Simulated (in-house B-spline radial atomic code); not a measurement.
**Ts³⁺: highest level by several methods**

Aim: compare total energy, highest level and cost of several methods for Ts³⁺.

The numbers are computed with in-house B-spline radial atomic code version 1 (scalar-relativistic (X2C), several functionals, spin-polarised; spherical all-electron atom at the radial basis limit), except any that are marked as measured or tabulated.

## Step 1: The system

```
element       : tennessine (Z = 117)
charge        : +3
electrons     : 114
configuration : [Rn] 5f14 6d10 7s2 7p2
nucleus       : Fermi, rms radius 6.129 fm
```

Outer shells as boxes (Hund's rule):

[Rn] 5f14 6d10 7s2 7p2
```
[Rn] core
5f [↑↓][↑↓][↑↓][↑↓][↑↓][↑↓][↑↓]
6d [↑↓][↑↓][↑↓][↑↓][↑↓]
7s [↑↓]
7p [↑ ][↑ ][  ]
```

Where spins are not typed, each open shell is filled with up spins first.

The configuration is taken from the isoelectronic series, and need not be the lowest at this charge.

## Step 2: M06-L

Settings, as recorded:

```ini
Z = 117
electrons = 114.0
configuration = [Rn] 5f14 6d10 7s2 7p2
hamiltonian = x2c
method = m06l
spin_polarised = True
nucleus = fermi
rms_radius = 6.128898200322215
mass_number = 294
atomic_mass = 294.21084
speed_of_light = 137.035999084
```

Main fields of the result record, rounded:

```text
status: converged
warnings: ["states collapsed into the nucleus by a negative tau potential were left out of the aufbau", "the next ion did not converge"]
scf [iteration, energy, orbital gradient]:
  - [1, -53040.982325, 0.501]
  - [2, -53041.028741, 0.059]
  - [3, -53041.0401249, 0.0132]
  - [4, -53041.0414055, 0.018]
  - [5, -53041.0437429, 0.0124]
  - [6, -53041.0440686, 0.00829]
  - [7, -53041.0441004, 0.00454]
  - [8, -53041.0441449, 0.00401]
  - [9, -53041.0436391, 0.0137]
  - [10, -53041.0407791, 0.0203]
  - [11, -53041.0400882, 0.0191]
  - [12, -53041.0424505, 0.0225]
  - [13, -53039.6005633, 0.355]
  - [14, -53040.8826315, 0.119]
  - [15, -53040.989446, 0.0616]
  - [16, -53041.0427435, 0.0286]
  - [17, -53041.043892, 0.0101]
  - [18, -53041.0428721, 0.0338]
  - [19, -53041.0430314, 0.0254]
  - [20, -53041.025987, 0.0619]
  - [21, -53041.0235809, 0.0847]
  - [22, -53041.0352968, 0.0816]
  - [23, -53041.0438422, 0.0124]
  - [24, -53041.0426331, 0.0268]
  - [25, -53041.0419286, 0.037]
  - [26, -53041.0392062, 0.0388]
  - [27, -53039.6926291, 0.528]
  - [28, -53041.0405881, 0.027]
  - [29, -53040.9903687, 0.137]
  - [30, -53041.0352529, 0.0659]
  - [31, -53041.0413969, 0.0379]
  - [32, -53041.0337953, 0.0625]
  - [33, -53041.0273976, 0.0715]
  - [34, -53040.7406355, 0.34]
  - [35, -53040.8061918, 0.305]
  - [36, -53040.3701784, 0.504]
  - [37, -53041.0439242, 0.00803]
  - [38, -53041.0439594, 0.0083]
  - [39, -53041.0434718, 0.011]
  - [40, -53041.0440846, 0.00969]
  - [41, -53041.0439544, 0.0127]
  - [42, -53041.0441082, 0.00567]
  - [43, -53041.0432473, 0.0167]
  - [44, -53041.0436756, 0.0127]
  - [45, -53041.0441633, 0.00833]
  - "... 16 more rows left out ..."
energy [hartree]: {"total": -53041.0442344, "kinetic": 79905.2251891, "nuclear": -150736.978041, "coulomb": 18573.7286541, "xc": -783.020036341}
orbitals [hartree, bohr; first row names the columns]:
  - ["name", "occ", "eps", "<r>", "<r^2>", "<1/r>", "r_max"]
  - ["1s up", 1.0, -7931.9417, 0.0078951, 9.7087e-05, 270.7, 0.0034671]
  - ["1s down", 1.0, -7931.9402, 0.0078951, 9.7087e-05, 270.69, 0.0034671]
  - ["2s up", 1.0, -1653.9515, 0.036404, 0.0016513, 69.034, 0.030975]
  - ["2s down", 1.0, -1653.9509, 0.036404, 0.0016513, 69.034, 0.030975]
  - ["2p up", 3.0, -1224.9619, 0.037839, 0.0017875, 35.258, 0.028575]
  - ["2p down", 3.0, -1224.9607, 0.037839, 0.0017875, 35.258, 0.028575]
  - ["3s up", 1.0, -450.41526, 0.098214, 0.011236, 22.558, 0.091666]
  - ["3s down", 1.0, -450.41457, 0.098214, 0.011236, 22.558, 0.091666]
  - ["3p up", 3.0, -336.18974, 0.10834, 0.013779, 13.876, 0.10043]
  - ["3p down", 3.0, -336.18899, 0.10834, 0.013779, 13.876, 0.10043]
  - ["3d up", 5.0, -263.54259, 0.10244, 0.012267, 11.7, 0.084652]
  - ["3d down", 5.0, -263.54177, 0.10244, 0.012267, 11.7, 0.084653]
  - ["4s up", 1.0, -133.21857, 0.21119, 0.050617, 9.1222, 0.20414]
  - ["4s down", 1.0, -133.21757, 0.21119, 0.050617, 9.122, 0.20414]
  - ["4p up", 3.0, -96.088805, 0.23832, 0.064762, 6.2763, 0.22972]
  - ["4p down", 3.0, -96.088164, 0.23832, 0.064761, 6.2763, 0.22972]
  - ["4d up", 5.0, -68.864766, 0.24964, 0.071725, 5.3648, 0.23545]
  - ["4d down", 5.0, -68.863867, 0.24963, 0.071724, 5.3649, 0.23546]
  - ["5s up", 1.0, -37.236415, 0.41675, 0.19441, 4.0529, 0.40581]
  - ["5s down", 1.0, -37.233512, 0.41676, 0.19442, 4.0527, 0.40582]
  - ["5p up", 3.0, -24.790765, 0.48134, 0.25999, 2.9763, 0.46558]
  - ["5p down", 3.0, -24.788966, 0.48134, 0.25998, 2.9762, 0.46561]
  - ["4f up", 7.0, -46.174119, 0.23645, 0.064302, 4.939, 0.19787]
  - ["4f down", 7.0, -46.173005, 0.23644, 0.064301, 4.9391, 0.19787]
  - ["5d up", 5.0, -14.799045, 0.54399, 0.33481, 2.4888, 0.51481]
  - ["5d down", 5.0, -14.796574, 0.54392, 0.33471, 2.4891, 0.51482]
  - ["6s up", 1.0, -8.533097, 0.82843, 0.7642, 1.8103, 0.78951]
  - ["6s down", 1.0, -8.5247815, 0.82887, 0.76508, 1.8096, 0.78944]
  - ["6p up", 3.0, -4.9346449, 1.0185, 1.1569, 1.3173, 0.94898]
  - ["6p down", 3.0, -4.9308614, 1.0187, 1.1568, 1.3162, 0.94994]
  - ["5f up", 7.0, -6.2144929, 0.62543, 0.45135, 2.0684, 0.55637]
  - ["5f down", 7.0, -6.2099258, 0.62531, 0.4512, 2.0689, 0.5563]
  - ["6d up", 5.0, -2.161267, 1.3408, 2.0337, 0.96698, 1.1775]
  - ["6d down", 5.0, -2.1520946, 1.3324, 2.0047, 0.9721, 1.1759]
  - ["7s up", 1.0, -1.8708504, 1.838, 3.7581, 0.73193, 1.6778]
  - ["7s down", 1.0, -1.8304806, 1.8178, 3.6755, 0.74342, 1.6632]
  - ["7p up", 2.0, -1.1173839, 2.4178, 6.4774, 0.52054, 2.2069]
sum_r [bohr^k]: {"-1": 1418.626, "1": 57.3882, "2": 63.01452}
```

Wall time 4.6 s (1 thread, shared host).

Meta-GGA runs start from a PBE run whose iterations are not counted.

## Step 3: r2SCAN

Settings: those of step 2 with these lines changed.

```diff
@@ -4,3 +4,3 @@
 hamiltonian = x2c
-method = m06l
+method = r2scan
 spin_polarised = True
```

Result record:

```text
status: converged
scf [iteration, energy, orbital gradient]:
  - [1, -53044.2688538, 0.311]
  - [2, -53044.2983977, 0.00333]
  - [3, -53044.2986213, 0.00144]
  - [4, -53044.2986248, 0.000667]
  - [5, -53044.2986261, 4.45e-05]
  - [6, -53044.2986261, 1.11e-05]
  - [7, -53044.2986261, 2.24e-06]
  - [8, -53044.2986261, 9.48e-07]
energy [hartree]: {"total": -53044.2986261, "kinetic": 79919.4528551, "nuclear": -150748.861702, "coulomb": 18571.331488, "xc": -786.221267375}
orbitals [hartree, bohr; first row names the columns]:
  - ["name", "occ", "eps", "<r>"]
  - ["1s up", 1.0, -7934.8048, 0.007893]
  - ["1s down", 1.0, -7934.8029, 0.007893]
  - ["2s up", 1.0, -1653.8395, 0.036406]
  - ["2s down", 1.0, -1653.8393, 0.036406]
  - ["2p up", 3.0, -1224.8447, 0.037838]
  - ["2p down", 3.0, -1224.8437, 0.037838]
  - ["3s up", 1.0, -450.17503, 0.098233]
  - ["3s down", 1.0, -450.17432, 0.098233]
  - ["3p up", 3.0, -336.03958, 0.10835]
  - ["3p down", 3.0, -336.03886, 0.10835]
  - ["3d up", 5.0, -263.45991, 0.10243]
  - ["3d down", 5.0, -263.45928, 0.10243]
  - ["4s up", 1.0, -133.07705, 0.21124]
  - ["4s down", 1.0, -133.07583, 0.21124]
  - ["4p up", 3.0, -95.990219, 0.23848]
  - ["4p down", 3.0, -95.98911, 0.23848]
  - ["4d up", 5.0, -68.82384, 0.24975]
  - ["4d down", 5.0, -68.822625, 0.24975]
  - ["5s up", 1.0, -37.21819, 0.41629]
  - ["5s down", 1.0, -37.214977, 0.4163]
  - ["5p up", 3.0, -24.736606, 0.48157]
  - ["5p down", 3.0, -24.734199, 0.48156]
  - ["4f up", 7.0, -46.150033, 0.23651]
  - ["4f down", 7.0, -46.148839, 0.23651]
  - ["5d up", 5.0, -14.770822, 0.54484]
  - ["5d down", 5.0, -14.768093, 0.54478]
  - ["6s up", 1.0, -8.6106746, 0.82724]
  - ["6s down", 1.0, -8.603661, 0.82759]
  - ["6p up", 3.0, -4.9744681, 1.0176]
  - ["6p down", 3.0, -4.9714213, 1.0176]
  - ["5f up", 7.0, -6.2098083, 0.62646]
  - ["5f down", 7.0, -6.2060447, 0.62637]
  - ["6d up", 5.0, -2.1807495, 1.346]
  - ["6d down", 5.0, -2.1678839, 1.3312]
  - ["7s up", 1.0, -1.9149085, 1.8384]
  - ["7s down", 1.0, -1.8546696, 1.7957]
  - ["7p up", 2.0, -1.1486811, 2.4114]
sum_r [bohr^k]: {"-1": 1418.759, "1": 57.39172, "2": 62.9884}
ionisation_energy [hartree]: 1.30329037
```

It took 0.56 s on 1 thread, shared host.

The run also solves the next ion with the same method; the record keeps the difference, ionisation_energy.

## Step 4: TPSS

Settings: those of step 3 with these lines changed.

```diff
@@ -4,3 +4,3 @@
 hamiltonian = x2c
-method = r2scan
+method = tpss,tpss
 spin_polarised = True
```

Result record:

```text
status: converged
scf [iteration, energy, orbital gradient]:
  - [1, -53044.2537118, 0.144]
  - [2, -53044.2611253, 0.00256]
  - [3, -53044.2612187, 0.000762]
  - [4, -53044.2612194, 0.00035]
  - [5, -53044.2612196, 5.29e-05]
  - [6, -53044.2612196, 3.24e-05]
  - [7, -53044.2612196, 1.98e-05]
  - [8, -53044.2612196, 4.95e-06]
  - [9, -53044.2612196, 2.15e-06]
  - [10, -53044.2612196, 9.59e-07]
energy [hartree]: {"total": -53044.2612196, "kinetic": 79930.5269513, "nuclear": -150760.174346, "coulomb": 18571.5337356, "xc": -786.147560559}
orbitals [hartree, bohr; first row names the columns]:
  - ["name", "occ", "eps", "<r>"]
  - ["1s up", 1.0, -7931.168, 0.0078913]
  - ["1s down", 1.0, -7931.1666, 0.0078913]
  - ["2s up", 1.0, -1651.2971, 0.036404]
  - ["2s down", 1.0, -1651.2966, 0.036404]
  - ["2p up", 3.0, -1222.9476, 0.037829]
  - ["2p down", 3.0, -1222.9467, 0.037829]
  - ["3s up", 1.0, -448.69458, 0.098249]
  - ["3s down", 1.0, -448.69384, 0.098249]
  - ["3p up", 3.0, -334.94294, 0.10836]
  - ["3p down", 3.0, -334.94223, 0.10836]
  - ["3d up", 5.0, -262.65668, 0.10241]
  - ["3d down", 5.0, -262.65606, 0.10241]
  - ["4s up", 1.0, -132.2946, 0.21125]
  - ["4s down", 1.0, -132.29377, 0.21125]
  - ["4p up", 3.0, -95.387978, 0.23864]
  - ["4p down", 3.0, -95.387211, 0.23864]
  - ["4d up", 5.0, -68.418102, 0.24986]
  - ["4d down", 5.0, -68.41723, 0.24985]
  - ["5s up", 1.0, -36.920736, 0.41536]
  - ["5s down", 1.0, -36.919119, 0.41537]
  - ["5p up", 3.0, -24.45194, 0.48121]
  - ["5p down", 3.0, -24.450769, 0.4812]
  - ["4f up", 7.0, -45.918091, 0.23647]
  - ["4f down", 7.0, -45.917184, 0.23647]
  - ["5d up", 5.0, -14.584661, 0.54485]
  - ["5d down", 5.0, -14.582877, 0.5448]
  - ["6s up", 1.0, -8.5226462, 0.82562]
  - ["6s down", 1.0, -8.5172224, 0.82576]
  - ["6p up", 3.0, -4.9095711, 1.0162]
  - ["6p down", 3.0, -4.9052692, 1.0156]
  - ["5f up", 7.0, -6.1415219, 0.62645]
  - ["5f down", 7.0, -6.1384903, 0.62636]
  - ["6d up", 5.0, -2.1555501, 1.3442]
  - ["6d down", 5.0, -2.1410538, 1.3333]
  - ["7s up", 1.0, -1.887795, 1.8264]
  - ["7s down", 1.0, -1.8401079, 1.8078]
  - ["7p up", 2.0, -1.1342833, 2.4182]
sum_r [bohr^k]: {"-1": 1418.913, "1": 57.39054, "2": 63.02504}
ionisation_energy [hartree]: 1.29269426
```

It took 0.63 s on 1 thread, shared host.

## Step 5: BLYP

Settings: those of step 4 with these lines changed.

```diff
@@ -4,3 +4,3 @@
 hamiltonian = x2c
-method = tpss,tpss
+method = b88,lyp
 spin_polarised = True
```

Result record:

```text
status: converged
scf [iteration, energy, orbital gradient]:
  - [1, -53036.5551589, 3.91]
  - [2, -53048.8387532, 0.409]
  - [3, -53050.8062449, 0.171]
  - [4, -53050.9620512, 0.0673]
  - [5, -53050.9743085, 0.0168]
  - [6, -53050.9768603, 0.00259]
  - [7, -53050.9769744, 0.000317]
  - [8, -53050.9769772, 8.87e-05]
  - [9, -53050.9769773, 3.67e-06]
  - [10, -53050.9769773, 2.43e-07]
energy [hartree]: {"total": -53050.9769773, "kinetic": 79963.1935962, "nuclear": -150793.873156, "coulomb": 18572.6486675, "xc": -792.946085182}
orbitals [hartree, bohr; first row names the columns]:
  - ["name", "occ", "eps", "<r>"]
  - ["1s up", 1.0, -7929.3465, 0.0078912]
  - ["1s down", 1.0, -7929.3452, 0.0078912]
  - ["2s up", 1.0, -1651.0186, 0.036408]
  - ["2s down", 1.0, -1651.018, 0.036408]
  - ["2p up", 3.0, -1222.8168, 0.037833]
  - ["2p down", 3.0, -1222.8159, 0.037833]
  - ["3s up", 1.0, -448.54391, 0.098259]
  - ["3s down", 1.0, -448.54317, 0.098259]
  - ["3p up", 3.0, -334.8499, 0.10837]
  - ["3p down", 3.0, -334.84916, 0.10837]
  - ["3d up", 5.0, -262.67258, 0.10239]
  - ["3d down", 5.0, -262.67193, 0.10239]
  - ["4s up", 1.0, -132.17593, 0.21124]
  - ["4s down", 1.0, -132.17496, 0.21124]
  - ["4p up", 3.0, -95.284209, 0.23875]
  - ["4p down", 3.0, -95.283227, 0.23875]
  - ["4d up", 5.0, -68.382244, 0.24991]
  - ["4d down", 5.0, -68.38122, 0.24991]
  - ["5s up", 1.0, -36.90801, 0.41484]
  - ["5s down", 1.0, -36.906219, 0.41484]
  - ["5p up", 3.0, -24.396069, 0.48098]
  - ["5p down", 3.0, -24.394438, 0.48097]
  - ["4f up", 7.0, -45.905935, 0.23647]
  - ["4f down", 7.0, -45.904959, 0.23647]
  - ["5d up", 5.0, -14.544027, 0.54481]
  - ["5d down", 5.0, -14.542019, 0.54478]
  - ["6s up", 1.0, -8.5110493, 0.82427]
  - ["6s down", 1.0, -8.5066532, 0.8243]
  - ["6p up", 3.0, -4.8874587, 1.0147]
  - ["6p down", 3.0, -4.8831057, 1.0141]
  - ["5f up", 7.0, -6.1227568, 0.62649]
  - ["5f down", 7.0, -6.1200739, 0.62642]
  - ["6d up", 5.0, -2.1396453, 1.3438]
  - ["6d down", 5.0, -2.1269834, 1.3357]
  - ["7s up", 1.0, -1.8735485, 1.8261]
  - ["7s down", 1.0, -1.8387961, 1.8147]
  - ["7p up", 2.0, -1.1299199, 2.4292]
sum_r [bohr^k]: {"-1": 1419.313, "1": 57.41616, "2": 63.17135}
ionisation_energy [hartree]: 1.29364694
```

Run time: 0.35 s. Hardware: 1 thread, shared host.

## Step 6: LDA (VWN5)

Settings: those of step 5 with these lines changed.

```diff
@@ -4,3 +4,3 @@
 hamiltonian = x2c
-method = b88,lyp
+method = lda,vwn
 spin_polarised = True
```

Result record:

```text
status: converged
scf [iteration, energy, orbital gradient]:
  - [1, -53001.4024118, 4.01]
  - [2, -53013.9465823, 0.423]
  - [3, -53015.9222798, 0.176]
  - [4, -53016.0816272, 0.0689]
  - [5, -53016.0943968, 0.0171]
  - [6, -53016.0969982, 0.00269]
  - [7, -53016.0971175, 0.000335]
  - [8, -53016.0971205, 9.24e-05]
  - [9, -53016.0971207, 3.86e-06]
  - [10, -53016.0971207, 1.55e-07]
energy [hartree]: {"total": -53016.0971207, "kinetic": 79822.5896516, "nuclear": -150651.834134, "coulomb": 18570.811143, "xc": -757.663781423}
orbitals [hartree, bohr; first row names the columns]:
  - ["name", "occ", "eps", "<r>"]
  - ["1s up", 1.0, -7920.6776, 0.0079017]
  - ["1s down", 1.0, -7920.6762, 0.0079017]
  - ["2s up", 1.0, -1649.1621, 0.036445]
  - ["2s down", 1.0, -1649.1614, 0.036445]
  - ["2p up", 3.0, -1222.5024, 0.037843]
  - ["2p down", 3.0, -1222.5014, 0.037843]
  - ["3s up", 1.0, -448.06314, 0.098341]
  - ["3s down", 1.0, -448.06238, 0.098341]
  - ["3p up", 3.0, -334.77202, 0.10841]
  - ["3p down", 3.0, -334.77123, 0.10841]
  - ["3d up", 5.0, -262.67318, 0.10241]
  - ["3d down", 5.0, -262.67249, 0.10241]
  - ["4s up", 1.0, -132.02865, 0.2114]
  - ["4s down", 1.0, -132.02771, 0.2114]
  - ["4p up", 3.0, -95.255056, 0.23889]
  - ["4p down", 3.0, -95.254059, 0.23889]
  - ["4d up", 5.0, -68.395696, 0.25001]
  - ["4d down", 5.0, -68.394672, 0.25001]
  - ["5s up", 1.0, -36.907246, 0.41477]
  - ["5s down", 1.0, -36.905599, 0.41477]
  - ["5p up", 3.0, -24.397856, 0.48097]
  - ["5p down", 3.0, -24.39615, 0.48096]
  - ["4f up", 7.0, -45.937215, 0.23651]
  - ["4f down", 7.0, -45.93624, 0.23651]
  - ["5d up", 5.0, -14.553104, 0.54494]
  - ["5d down", 5.0, -14.551012, 0.54491]
  - ["6s up", 1.0, -8.5364768, 0.82416]
  - ["6s down", 1.0, -8.5324288, 0.82413]
  - ["6p up", 3.0, -4.911106, 1.0142]
  - ["6p down", 3.0, -4.906171, 1.0134]
  - ["5f up", 7.0, -6.1429087, 0.62656]
  - ["5f down", 7.0, -6.1402442, 0.62649]
  - ["6d up", 5.0, -2.1595954, 1.3431]
  - ["6d down", 5.0, -2.1456304, 1.335]
  - ["7s up", 1.0, -1.892691, 1.8239]
  - ["7s down", 1.0, -1.8569038, 1.8103]
  - ["7p up", 2.0, -1.1460001, 2.4184]
sum_r [bohr^k]: {"-1": 1417.658, "1": 57.38253, "2": 62.99189}
ionisation_energy [hartree]: 1.30912407
```

Run time: 0.46 s. Hardware: 1 thread, shared host.

## Step 7: PBE

Settings: those of step 6 with these lines changed.

```diff
@@ -4,3 +4,3 @@
 hamiltonian = x2c
-method = lda,vwn
+method = pbe,pbe
 spin_polarised = True
```

Result record:

```text
status: converged
scf [iteration, energy, orbital gradient]:
  - [1, -53034.4314589, 3.92]
  - [2, -53046.8205528, 0.408]
  - [3, -53048.7689758, 0.17]
  - [4, -53048.9243135, 0.0675]
  - [5, -53048.9366746, 0.0169]
  - [6, -53048.939224, 0.00256]
  - [7, -53048.9393326, 0.000315]
  - [8, -53048.9393352, 8.37e-05]
  - [9, -53048.9393354, 3.71e-06]
  - [10, -53048.9393354, 3.08e-07]
energy [hartree]: {"total": -53048.9393354, "kinetic": 79956.6965344, "nuclear": -150788.036904, "coulomb": 18573.3023507, "xc": -790.901316486}
orbitals [hartree, bohr; first row names the columns]:
  - ["name", "occ", "eps", "<r>"]
  - ["1s up", 1.0, -7928.7585, 0.0078915]
  - ["1s down", 1.0, -7928.7572, 0.0078915]
  - ["2s up", 1.0, -1650.8914, 0.036409]
  - ["2s down", 1.0, -1650.8908, 0.036409]
  - ["2p up", 3.0, -1222.7033, 0.037834]
  - ["2p down", 3.0, -1222.7024, 0.037834]
  - ["3s up", 1.0, -448.52698, 0.098261]
  - ["3s down", 1.0, -448.52626, 0.098261]
  - ["3p up", 3.0, -334.83269, 0.10838]
  - ["3p down", 3.0, -334.83197, 0.10838]
  - ["3d up", 5.0, -262.65936, 0.1024]
  - ["3d down", 5.0, -262.65874, 0.1024]
  - ["4s up", 1.0, -132.18833, 0.21125]
  - ["4s down", 1.0, -132.18741, 0.21125]
  - ["4p up", 3.0, -95.295412, 0.23874]
  - ["4p down", 3.0, -95.29447, 0.23874]
  - ["4d up", 5.0, -68.391054, 0.24989]
  - ["4d down", 5.0, -68.390072, 0.24989]
  - ["5s up", 1.0, -36.913912, 0.41493]
  - ["5s down", 1.0, -36.912187, 0.41494]
  - ["5p up", 3.0, -24.410349, 0.48102]
  - ["5p down", 3.0, -24.408794, 0.48101]
  - ["4f up", 7.0, -45.915826, 0.23646]
  - ["4f down", 7.0, -45.914892, 0.23646]
  - ["5d up", 5.0, -14.559047, 0.54479]
  - ["5d down", 5.0, -14.557093, 0.54475]
  - ["6s up", 1.0, -8.517922, 0.8244]
  - ["6s down", 1.0, -8.5135698, 0.82444]
  - ["6p up", 3.0, -4.8968042, 1.015]
  - ["6p down", 3.0, -4.8925078, 1.0142]
  - ["5f up", 7.0, -6.1358291, 0.62641]
  - ["5f down", 7.0, -6.1331865, 0.62634]
  - ["6d up", 5.0, -2.1509256, 1.3437]
  - ["6d down", 5.0, -2.1361315, 1.3335]
  - ["7s up", 1.0, -1.8839716, 1.824]
  - ["7s down", 1.0, -1.8411205, 1.8086]
  - ["7p up", 2.0, -1.1368514, 2.4224]
sum_r [bohr^k]: {"-1": 1419.251, "1": 57.38329, "2": 63.02577}
ionisation_energy [hartree]: 1.29766325
```

Run time: 0.35 s. Hardware: 1 thread, shared host.

## Step 8: All methods side by side

| method | rung | total energy (hartree) | −ε highest (eV) |
| --- | --- | --- | --- |
| LDA (VWN5) | LDA | -53016.0971 | 31.184 (7p up) |
| BLYP | GGA | -53050.9770 | 30.747 (7p up) |
| PBE | GGA | -53048.9393 | 30.935 (7p up) |
| M06-L | meta-GGA | -53041.0442 | 30.406 (7p up) |
| r2SCAN | meta-GGA | -53044.2986 | 31.257 (7p up) |
| TPSS | meta-GGA | -53044.2612 | 30.865 (7p up) |

For minus the highest level the methods span 0.852 eV, from M06-L (30.406 eV) to r2SCAN (31.257 eV), which is 2.8 % of the mean. No tabulated value is at hand. Relativistic terms that a run leaves out are large in so heavy an atom.

What each method cost (CPU seconds, one thread, shared host; runs marked * also made radial tables):

| method | CPU time |
| --- | --- |
| BLYP | 0.35 s |
| PBE | 0.35 s |
| LDA (VWN5) | 0.46 s |
| r2SCAN | 0.56 s |
| TPSS | 0.63 s |
| M06-L | 4.6 s |
